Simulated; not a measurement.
# CHClInNO (SMILES O=C=[N][InH][Cl]) at HF/def2-SVP (core potential)

What is the vertical singlet–triplet gap of CHClInNO at HF/def2-SVP (core potential)? 

The calculation is run with an electronic-structure code.

147 further runs of the same task are left out: 6 that didn't finish, 141 set aside as unsound or not needed. Runs told in other sessions of the task aren't counted.

## 1. Starting point

The species is CHClInNO (6 atoms), meant as a singlet with charge 0. SMILES: `O=C=[N][InH][Cl]`. The shape is that of a PBE0-D4/def2-TZVP optimisation. This is one conformer, not always the lowest.

Bond lengths: O1–C2 1.166 Å, C2–N3 1.205 Å, N3–In4 2.019 Å, In4–Cl5 2.315 Å, In4–H6 1.687 Å. Angles: O1–C2–N3 176.3°, C2–N3–In4 136.4°, N3–In4–Cl5 111.3°, N3–In4–H6 123.4°, Cl5–In4–H6 125.3°.

## 2. The energy at HF/def2-SVP (core potential)

in.yaml reads:

```yaml
crystal:
  periodic: [false, false, false]
  atoms:
    - symbol: O
      position_ang: [1.628000, -2.320400, 0.058100]
    - symbol: C
      position_ang: [0.896600, -1.470900, 0.379300]
    - symbol: "N"
      position_ang: [0.136700, -0.626900, 0.782100]
    - symbol: In
      position_ang: [-0.744200, 1.027900, 0.031300]
    - symbol: Cl
      position_ang: [-0.127000, 1.382000, -2.172000]
    - symbol: H
      position_ang: [-1.790100, 2.008300, 0.921200]
basis:
  gaussian:
    orbitals: def2-SVP
hamiltonian:
  xc: hf
accuracy: high
output:
  orbitals: {seedname: orbitals}
```

On the command line:

```sh
$ dft run in.yaml --threads 1 --pin off --max-ram 3480MiB --events-out events.jsonl --progress --plain --runs-dir runs
```

The log of the run:

```text
Warning: RAYON_NUM_THREADS=1 ignored (pool sized by the plan → 1); use --threads N
Functional definition: HF
  name "HF"
  exchange = exact_x
  correlation = 0
2019 factors; integrals over basis functions are off by at most 7.1e-9 eV
mean field evaluation 1: about -22208.6037 eV, gradient 3.7e1 eV
mean field evaluation 2: about -22208.7339 eV, gradient 3.7e1 eV
mean field evaluation 4: about -22211.8506 eV, gradient 3.0e0 eV
mean field evaluation 8: about -22211.8888 eV, gradient 2.6e-1 eV
mean field evaluation 16: about -22211.8891 eV, gradient 2.4e-8 eV
mean field -22211.88907792 eV, -816.2718678545 hartree, gradient 2.4e-8 eV, S^2 0.000000; 0 other end points of the search recorded, 0 dependent functions left out
reference -22211.88907792 eV, -816.2718678545 hartree; 30, 30 occupied and 61, 61 virtual orbitals, 2019 factors
Total energy: -22211.88907792 eV, -816.2718678545 hartree
```

Run time: 4.5 s. Hardware: 1 thread of Arm Neoverse V1, shared host; peak memory 0.28 GiB.

## 3. The triplet at the same level

input.yaml reads:

```yaml
crystal:
  periodic: [false, false, false]
  atoms:
    - {symbol: O, position_ang: [1.628000, -2.320400, 0.058100]}
    - {symbol: C, position_ang: [0.896600, -1.470900, 0.379300]}
    - {symbol: N, position_ang: [0.136700, -0.626900, 0.782100]}
    - {symbol: In, position_ang: [-0.744200, 1.027900, 0.031300]}
    - {symbol: Cl, position_ang: [-0.127000, 1.382000, -2.172000]}
    - {symbol: H, position_ang: [-1.790100, 2.008300, 0.921200]}
basis:
  gaussian:
    orbitals: def2-SVP
magnetization:
  spin_polarized: true
  initial_magnetization: 2
hamiltonian:
  xc: hf
accuracy: high
output: {orbitals: {seedname: orbitals}}
```

On the command line:

```sh
$ dft run input.yaml --threads 1 --pin off --max-ram 3480MiB --events-out events.jsonl --progress --plain --runs-dir runs
```

The log of the run:

```text
Warning: RAYON_NUM_THREADS=1 ignored (pool sized by the plan → 1); use --threads N
[... 4 set-up lines as earlier in the session ...]
2019 factors; integrals over basis functions are off by at most 7.1e-9 eV
mean field evaluation 1: about -22201.6373 eV, gradient 2.6e1 eV
mean field evaluation 2: about -22201.6641 eV, gradient 2.6e1 eV
mean field evaluation 4: about -22205.1317 eV, gradient 3.1e0 eV
mean field evaluation 8: about -22205.4727 eV, gradient 8.1e-1 eV
mean field evaluation 16: about -22205.9571 eV, gradient 7.3e-2 eV
mean field evaluation 32: about -22205.9576 eV, gradient 4.8e-8 eV
mean field evaluation 64: about -22205.9250 eV, gradient 4.9e-1 eV
mean field evaluation 96: about -22205.9556 eV, gradient 4.2e-3 eV
mean field evaluation 128: about -22205.9544 eV, gradient 5.4e-2 eV
mean field evaluation 160: about -22205.7949 eV, gradient 3.9e-1 eV
mean field evaluation 192: about -22205.9489 eV, gradient 1.7e-1 eV
mean field evaluation 224: about -22205.9551 eV, gradient 9.5e-2 eV
mean field evaluation 256: about -22205.6065 eV, gradient 1.1e1 eV
mean field evaluation 288: about -22205.5366 eV, gradient 4.8e0 eV
mean field evaluation 320: about -22203.9033 eV, gradient 1.2e1 eV
mean field evaluation 352: about -22203.8307 eV, gradient 4.1e0 eV
mean field evaluation 384: about -22205.6001 eV, gradient 2.2e-1 eV
mean field evaluation 416: about -22205.0719 eV, gradient 1.3e0 eV
mean field evaluation 448: about -22204.9217 eV, gradient 1.2e1 eV
mean field evaluation 480: about -22205.4158 eV, gradient 2.1e0 eV
mean field evaluation 512: about -22205.6907 eV, gradient 8.3e-1 eV
mean field evaluation 544: about -22202.5510 eV, gradient 1.8e1 eV
mean field evaluation 576: about -22206.5483 eV, gradient 1.4e-1 eV
mean field evaluation 608: about -22206.0863 eV, gradient 1.1e0 eV
mean field evaluation 640: about -22205.5528 eV, gradient 7.7e0 eV
mean field evaluation 672: about -22205.5468 eV, gradient 1.6e0 eV
mean field evaluation 704: about -22206.4953 eV, gradient 1.4e0 eV
mean field evaluation 736: about -22205.7431 eV, gradient 2.0e-1 eV
mean field evaluation 768: about -22205.9556 eV, gradient 5.5e-2 eV
mean field evaluation 800: about -22206.1522 eV, gradient 5.6e0 eV
mean field -22206.59377649 eV, -816.0772691162 hartree, gradient 1.4e-8 eV, S^2 2.142370; 9 other end points of the search recorded, 0 dependent functions left out
reference -22206.59377649 eV, -816.0772691162 hartree; 31, 29 occupied and 60, 62 virtual orbitals, 2019 factors
Total energy: -22206.59377649 eV, -816.0772691162 hartree
```

Run time: 87 s. Hardware: 1 thread of Arm Neoverse V1, shared host; peak memory 0.42 GiB.

## 4. Results

At HF/def2-SVP (core potential):

```
                                        quantity          value
                           singlet: total energy  -816.27187 Eh
                            singlet: HOMO energy      -11.77 eV
                            singlet: LUMO energy        0.63 eV
                          singlet: HOMO–LUMO gap       12.40 eV
                           triplet: total energy  -816.07727 Eh
     triplet: HOMO energy (highest over α and β)       -4.84 eV
      triplet: LUMO energy (lowest over α and β)       -3.01 eV
                                   triplet: ⟨S²⟩          2.142
vertical energy of the triplet above the singlet       5.295 eV
```

In words: At this shape the triplet lies 5.30 eV (511 kJ/mol) above the singlet. ⟨S²⟩ (triplet) is 2.14 where a pure triplet has 2.00: the reference is spin-contaminated.
